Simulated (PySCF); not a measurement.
# Hg4O4: how settings move a single point

Which settings matter for Hg4O4? Each run alters one on purpose. The structure is generated, not taken from experiment.

Program: PySCF 2.14.0. Level of theory: TPSS, Hg def2-SVP with ECP60, O def2-SVP; scalar-relativistic core potentials, no spin–orbit coupling. These are calculated values, not measurements.

2 further runs of the same task are left out: 1 for a known fault of the program, 1 that didn't finish.

## 1. Starting geometry

8 atoms, charge 0, spin multiplicity 1.

Bond lengths: Hg1–O5 2.308 Å, Hg1–O6 2.308 Å, Hg1–O7 2.308 Å, Hg2–O5 2.308 Å, Hg2–O6 2.308 Å, Hg2–O8 2.308 Å, Hg3–O5 2.308 Å, Hg3–O7 2.308 Å, Hg3–O8 2.308 Å, Hg4–O6 2.308 Å, Hg4–O7 2.308 Å, Hg4–O8 2.308 Å. Angles: O5–Hg1–O6 94.0°, O5–Hg1–O7 94.0°, O6–Hg1–O7 94.0°, O5–Hg2–O6 94.0°, O5–Hg2–O8 94.0°, O6–Hg2–O8 94.0°, O5–Hg3–O7 94.0°, O5–Hg3–O8 94.0°, O7–Hg3–O8 94.0°, O6–Hg4–O7 94.0°, O6–Hg4–O8 94.0°, O7–Hg4–O8 94.0°, Hg1–O5–Hg2 85.8°, Hg1–O5–Hg3 85.8°, Hg2–O5–Hg3 85.8°, Hg1–O6–Hg2 85.8°, Hg1–O6–Hg4 85.8°, Hg2–O6–Hg4 85.8° and more.

Geometry (Å):

```
Hg    1.1114    1.1114    1.1114
Hg    1.1114   -1.1114   -1.1114
Hg   -1.1114    1.1114   -1.1114
Hg   -1.1114   -1.1114    1.1114
O     1.1937    1.1937   -1.1937
O     1.1937   -1.1937    1.1937
O    -1.1937    1.1937    1.1937
O    -1.1937   -1.1937   -1.1937
```

An earlier session relaxed this geometry at TPSS, Hg def2-SVP with ECP60, O def2-SVP (singlet, point group Td).

The sound run used a (50, 194) grid (finer on f atoms), a threshold of 1e-8 and at most 55 cycles, and ended at -914.193578 Eh.

## 2. Try 1

run.py (the lines that set the calculation) reads:

```python
mol = gto.M(atom='''
Hg     1.11136     1.11136     1.11136
Hg     1.11136    -1.11136    -1.11136
Hg    -1.11136     1.11136    -1.11136
Hg    -1.11136    -1.11136     1.11136
O      1.19371     1.19371    -1.19371
O      1.19371    -1.19371     1.19371
O     -1.19371     1.19371     1.19371
O     -1.19371    -1.19371    -1.19371''',
    basis={'Hg': 'def2-SVP', 'O': 'def2-SVP'},
    ecp={'Hg': 'def2-SVP'},
    charge=0, spin=0)
mf = dft.RKS(mol, xc='TPSS')
mf.grids.atom_grid = (50, 194)
mf = mf.density_fit()  # fitting sets: Hg def2-universal-JKFIT, O def2-universal-JKFIT
mf.conv_tol = 0.001; mf.max_cycle = 55
mf.kernel(dm0)  # dm0: free metal ions and neutral atoms
```

Run with:

```bash
$ OMP_NUM_THREADS=4 python run.py
```

Standard output:

```text
init E= -947.666380705493
  HOMO = 0.0697548744849194  LUMO = 0.100462774355961  gap/eV = 0.83560
cycle= 1 E= -878.461988274023  delta_E= 69.2  |g|= 8.38  |ddm|= 24.1
cycle= 2 E= -827.986105818568  delta_E= 50.5  |g|=   17  |ddm|= 29.6
  HOMO = -1.05889498306191  LUMO = -0.997075150454847  gap/eV = 1.68220
cycle= 3 E= -899.658430694794  delta_E= -71.7  |g|=  7.6  |ddm|= 18.8
  HOMO = -0.485278394629146  LUMO = -0.417169279017923  gap/eV = 1.85334
cycle= 4 E= -911.734223389975  delta_E= -12.1  |g|= 3.05  |ddm|= 4.99
  HOMO = -0.295868977667104  LUMO = -0.263479915737616  gap/eV = 0.88135
cycle= 5 E= -913.848883844152  delta_E= -2.11  |g|=  1.3  |ddm|= 4.57
  HOMO = -0.20218507006642  LUMO = -0.187265201226416  gap/eV = 0.40599
cycle= 6 E= -913.328096605076  delta_E= 0.521  |g|=  1.9  |ddm|= 3.25
  HOMO = -0.192321441568841  LUMO = -0.177382575611231  gap/eV = 0.40651
cycle= 7 E= -913.523198955685  delta_E= -0.195  |g|= 1.67  |ddm|= 3.15
  HOMO = -0.202065658729207  LUMO = -0.180831675596405  gap/eV = 0.57781
cycle= 8 E= -913.953680498505  delta_E= -0.43  |g|=    1  |ddm|= 2.02
  HOMO = -0.202102086463835  LUMO = -0.181691445988452  gap/eV = 0.55540
cycle= 9 E= -913.984807326505  delta_E= -0.0311  |g|= 0.928  |ddm|= 1.98
  HOMO = -0.214020353168465  LUMO = -0.186834369870258  gap/eV = 0.73977
cycle= 10 E= -914.179753601651  delta_E= -0.195  |g|= 0.236  |ddm|=    1
  HOMO = -0.202062170747533  LUMO = -0.18314955275968  gap/eV = 0.51464
cycle= 11 E= -914.07535938535  delta_E= 0.104  |g|= 0.691  |ddm|=    1
...
cycle= 22 E= -914.145340707041  delta_E= -0.000367  |g|= 0.0143  |ddm|= 0.0314
cycle= 23 E= -914.145358462372  delta_E= -1.78e-05  |g|= 0.00719  |ddm|= 0.0184
cycle= 24 E= -914.145296437672  delta_E= 6.2e-05  |g|= 0.00877  |ddm|= 0.00682
cycle= 25 E= -914.14529635764  delta_E= 8e-08  |g|= 0.00128  |ddm|= 0.00565
Extra cycle  E= -914.145243304402  delta_E= 5.31e-05  |g|= 0.0153  |ddm|= 0.00876
converged SCF energy = -914.145243304402
init E= -914.145243304401
  HOMO = -0.21365156209506  LUMO = -0.136412884421294  gap/eV = 2.10177
cycle= 1 E= -914.179376016411  delta_E= -0.0341  |g|= 0.246  |ddm|= 1.12
  HOMO = -0.150513145287478  LUMO = -0.067101328460879  gap/eV = 2.26975
cycle= 2 E= -914.075323662024  delta_E= 0.104  |g|= 0.757  |ddm|= 0.978
  HOMO = -0.192751339892295  LUMO = -0.0810916040801821  gap/eV = 3.03842
cycle= 3 E= -914.177478132566  delta_E= -0.102  |g|= 0.264  |ddm|= 0.495
  HOMO = -0.207158795276072  LUMO = -0.0833086615663063  gap/eV = 3.37013
cycle= 4 E= -914.191843780064  delta_E= -0.0144  |g|= 0.0785  |ddm|=  0.2
  HOMO = -0.208912178921359  LUMO = -0.0842699285401665  gap/eV = 3.39169
cycle= 5 E= -914.193327371225  delta_E= -0.00148  |g|= 0.0289  |ddm|= 0.0839
  HOMO = -0.20926797508731  LUMO = -0.0843240836441304  gap/eV = 3.39990
cycle= 6 E= -914.193532061553  delta_E= -0.000205  |g|= 0.0126  |ddm|= 0.0387
  HOMO = -0.208019452685717  LUMO = -0.184138948838839  gap/eV = 0.64982
Extra cycle  E= -914.188051847955  delta_E= 0.00548  |g|= 0.151  |ddm|= 0.201
converged SCF energy = -914.188051847955
```

Wall time 45 s (4 threads of Intel Xeon 6975P-C (Granite Rapids), shared host).

Changed: the SCF threshold (0.001). It converges in 61 cycles, but only after the driver's rescue (smearing, level shift, second-order steps), +0.150 eV from the sound run, with a largest force component of 0.13 eV/Å. The setting is unsound, so these numbers aren't the compound's.

## 3. Try 2

run.py (the lines that set the calculation) reads:

```python
mol = gto.M(atom='''
Hg     1.24472     1.24472     1.24472
Hg     1.24472    -1.24472    -1.24472
Hg    -1.24472     1.24472    -1.24472
Hg    -1.24472    -1.24472     1.24472
O      1.33696     1.33696    -1.33696
O      1.33696    -1.33696     1.33696
O     -1.33696     1.33696     1.33696
O     -1.33696    -1.33696    -1.33696''',
    basis={'Hg': 'def2-SVP', 'O': 'def2-SVP'},
    ecp={'Hg': 'def2-SVP'},
    charge=0, spin=0)
mf = dft.RKS(mol, xc='TPSS')
mf.grids.atom_grid = (50, 194)
mf = mf.density_fit()  # fitting sets: Hg def2-universal-JKFIT, O def2-universal-JKFIT
mf.conv_tol = 1e-08; mf.max_cycle = 55
mf.kernel(dm0)  # dm0: free metal ions and neutral atoms
```

Run with:

```bash
$ OMP_NUM_THREADS=4 python run.py
```

Standard output:

```text
init E= -946.854776123871
  HOMO = 0.0300336228435978  LUMO = 0.085616759809513  gap/eV = 1.51249
cycle= 1 E= -874.183360436987  delta_E= 72.7  |g|= 7.62  |ddm|= 16.7
  HOMO = -0.558699526609093  LUMO = -0.544430757505168  gap/eV = 0.38827
cycle= 2 E= -775.708742672306  delta_E= 98.5  |g|= 16.7  |ddm|= 29.8
  HOMO = -0.974835753618612  LUMO = -0.902129938925025  gap/eV = 1.97843
cycle= 3 E= -898.012706303664  delta_E= -122  |g|= 7.54  |ddm|= 25.4
  HOMO = -0.566266803170946  LUMO = -0.433417589771068  gap/eV = 3.61501
cycle= 4 E= -911.593609005011  delta_E= -13.6  |g|= 2.87  |ddm|= 5.07
  HOMO = -0.223335994655174  LUMO = -0.220496453183191  gap/eV = 0.07727
cycle= 5 E= -913.626440306706  delta_E= -2.03  |g|= 1.31  |ddm|= 5.97
  HOMO = -0.200177067983406  LUMO = -0.181869778646007  gap/eV = 0.49817
cycle= 6 E= -914.050696781573  delta_E= -0.424  |g|= 0.554  |ddm|= 2.82
  HOMO = -0.208154932999305  LUMO = -0.186738807452279  gap/eV = 0.58276
cycle= 7 E= -914.101797615971  delta_E= -0.0511  |g|= 0.157  |ddm|= 0.621
  HOMO = -0.220662909359845  LUMO = -0.195805382092662  gap/eV = 0.67641
cycle= 8 E= -914.101661892015  delta_E= 0.000136  |g|= 0.133  |ddm|= 0.258
  HOMO = -0.216923634818138  LUMO = -0.193459936538918  gap/eV = 0.63848
cycle= 9 E= -914.105194414384  delta_E= -0.00353  |g|= 0.0632  |ddm|= 0.083
  HOMO = -0.213987938524742  LUMO = -0.192053052188442  gap/eV = 0.59688
cycle= 10 E= -914.106287110756  delta_E= -0.00109  |g|= 0.00492  |ddm|= 0.0987
  HOMO = -0.214199569482941  LUMO = -0.192176472578296  gap/eV = 0.59928
cycle= 11 E= -914.106290388372  delta_E= -3.28e-06  |g|= 0.00352  |ddm|= 0.00634
  HOMO = -0.21420790794522  LUMO = -0.192178897330965  gap/eV = 0.59944
cycle= 12 E= -914.106291760357  delta_E= -1.37e-06  |g|= 0.00256  |ddm|= 0.00539
  HOMO = -0.214261628634043  LUMO = -0.192197572390619  gap/eV = 0.60039
cycle= 13 E= -914.106293314569  delta_E= -1.55e-06  |g|= 3.07e-05  |ddm|= 0.00247
  HOMO = -0.214256494493557  LUMO = -0.192195354966682  gap/eV = 0.60031
cycle= 14 E= -914.106293293391  delta_E= 2.12e-08  |g|= 0.000302  |ddm|= 0.000293
  HOMO = -0.214258615399479  LUMO = -0.192195106660606  gap/eV = 0.60038
cycle= 15 E= -914.10629331478  delta_E= -2.14e-08  |g|= 3.57e-06  |ddm|= 0.000279
  HOMO = -0.214258784888364  LUMO = -0.192195193897817  gap/eV = 0.60038
cycle= 16 E= -914.106293314789  delta_E= -9.09e-12  |g|= 3.61e-07  |ddm|= 4.26e-06
  HOMO = -0.214258755580163  LUMO = -0.192195197251163  gap/eV = 0.60038
Extra cycle  E= -914.106293314782  delta_E= 7.28e-12  |g|= 5.33e-06  |ddm|= 5.58e-06
converged SCF energy = -914.106293314782
```

Wall time 13 s (4 threads of Intel Xeon 6975P-C (Granite Rapids), shared host).

Changed: the scale of all coordinates (1.12). It converges in 16 cycles, +2.375 eV from the sound run, with a largest force component of 1.26 eV/Å. The setting is unsound, so these numbers aren't the compound's.

## 4. Try 3

run.py (the lines that set the calculation) reads:

```python
mol = gto.M(atom='''
Hg     1.11136     1.11136     1.11136
Hg     1.11136    -1.11136    -1.11136
Hg    -1.11136     1.11136    -1.11136
Hg    -1.11136    -1.11136     1.11136
O      1.19371     1.19371    -1.19371
O      1.19371    -1.19371     1.19371
O     -1.19371     1.19371     1.19371
O     -1.19371    -1.19371    -1.19371''',
    basis={'Hg': 'def2-SVP', 'O': 'def2-SVP'},
    ecp={'Hg': 'def2-SVP'},
    charge=0, spin=0)
mf = dft.RKS(mol, xc='TPSS')
mf.grids.atom_grid = (50, 194)
mf = mf.density_fit()  # fitting sets: Hg def2-universal-JKFIT, O def2-universal-JKFIT
mf.conv_tol = 1e-08; mf.max_cycle = 84
mf.kernel(dm0)  # dm0: core Hamiltonian
```

Run with:

```bash
$ OMP_NUM_THREADS=4 python run.py
```

Standard output:

```text
init E= -854.4074949909
cycle= 1 E= -773.29797734861  delta_E= 81.1  |g|= 23.1  |ddm|=  302
  HOMO = -4.71581987019435  LUMO = -4.60688747272577  gap/eV = 2.96420
cycle= 2 E= -853.889111319023  delta_E= -80.6  |g|= 16.9  |ddm|=  301
  HOMO = -0.983085460095243  LUMO = -0.751575207762047  gap/eV = 6.29971
cycle= 3 E= -909.126503834993  delta_E= -55.2  |g|= 4.76  |ddm|=   19
cycle= 4 E= -903.722609127185  delta_E=  5.4  |g|= 5.58  |ddm|= 12.4
  HOMO = -0.338380022318491  LUMO = -0.287828120309548  gap/eV = 1.37559
cycle= 5 E= -911.413235222202  delta_E= -7.69  |g|= 3.47  |ddm|= 11.6
  HOMO = -0.288784149844502  LUMO = -0.234135570915292  gap/eV = 1.48706
cycle= 6 E= -914.05088119054  delta_E= -2.64  |g|= 0.731  |ddm|=  3.3
  HOMO = -0.171045263224911  LUMO = -0.16547662441997  gap/eV = 0.15153
cycle= 7 E= -912.852830606634  delta_E=  1.2  |g|= 2.26  |ddm|= 3.04
  HOMO = -0.1923657928534  LUMO = -0.178802252917283  gap/eV = 0.36908
cycle= 8 E= -913.975519254579  delta_E= -1.12  |g|= 0.934  |ddm|= 3.02
  HOMO = -0.19667250098613  LUMO = -0.180528263111729  gap/eV = 0.43931
cycle= 9 E= -913.962767750599  delta_E= 0.0128  |g|= 0.978  |ddm|= 1.73
  HOMO = -0.206100065081717  LUMO = -0.184413567694119  gap/eV = 0.59012
cycle= 10 E= -914.101298470596  delta_E= -0.139  |g|= 0.621  |ddm|= 1.51
  HOMO = -0.206415077904152  LUMO = -0.184647792911303  gap/eV = 0.59232
cycle= 11 E= -914.096676221433  delta_E= 0.00462  |g|= 0.638  |ddm|= 1.23
  HOMO = -0.210900115416957  LUMO = -0.184827290944476  gap/eV = 0.70948
cycle= 12 E= -914.191050423219  delta_E= -0.0944  |g|= 0.102  |ddm|= 0.704
  HOMO = -0.21099504180913  LUMO = -0.185041548714128  gap/eV = 0.70623
cycle= 13 E= -914.192959866574  delta_E= -0.00191  |g|= 0.0497  |ddm|= 0.148
  HOMO = -0.210063622465729  LUMO = -0.18467724498921  gap/eV = 0.69080
cycle= 14 E= -914.193253291893  delta_E= -0.000293  |g|= 0.0363  |ddm|= 0.0967
  HOMO = -0.209294738565654  LUMO = -0.184145509366587  gap/eV = 0.68435
cycle= 15 E= -914.193560918723  delta_E= -0.000308  |g|= 0.00867  |ddm|= 0.0502
  HOMO = -0.209048623594903  LUMO = -0.184021889990341  gap/eV = 0.68101
cycle= 16 E= -914.193569188378  delta_E= -8.27e-06  |g|= 0.00613  |ddm|= 0.00769
  HOMO = -0.209000012125296  LUMO = -0.183980808274743  gap/eV = 0.68081
cycle= 17 E= -914.193576977771  delta_E= -7.79e-06  |g|= 0.00245  |ddm|= 0.00564
  HOMO = -0.209074851002805  LUMO = -0.184009384026403  gap/eV = 0.68207
cycle= 18 E= -914.193578214676  delta_E= -1.24e-06  |g|= 0.000885  |ddm|= 0.00348
  HOMO = -0.209061084577949  LUMO = -0.184006653335238  gap/eV = 0.68177
cycle= 19 E= -914.193578268832  delta_E= -5.42e-08  |g|= 0.000715  |ddm|= 0.00217
  HOMO = -0.209068737477227  LUMO = -0.184004974559212  gap/eV = 0.68202
cycle= 20 E= -914.193578395491  delta_E= -1.27e-07  |g|= 0.00025  |ddm|= 0.000907
  HOMO = -0.209073730628839  LUMO = -0.184005897331563  gap/eV = 0.68213
cycle= 21 E= -914.193578410142  delta_E= -1.47e-08  |g|= 5.98e-05  |ddm|= 0.000278
  HOMO = -0.209073629946646  LUMO = -0.184005673035518  gap/eV = 0.68213
cycle= 22 E= -914.193578410722  delta_E= -5.81e-10  |g|= 3.75e-05  |ddm|= 7.37e-05
  HOMO = -0.209067823083591  LUMO = -0.184006134915982  gap/eV = 0.68196
Extra cycle  E= -914.193578348772  delta_E= 6.2e-08  |g|= 0.000509  |ddm|= 0.00066
converged SCF energy = -914.193578348772
```

Run time: 17 s. Hardware: 4 threads of Intel Xeon 6975P-C (Granite Rapids), shared host.

Changed: the starting guess (bare core Hamiltonian); the cycle limit is 84. It converges in 22 cycles, at the sound run's energy within 0.001 eV, with a largest force component of 0.00 eV/Å. The result survives the change.

(Part 1 of 2 ends here.)
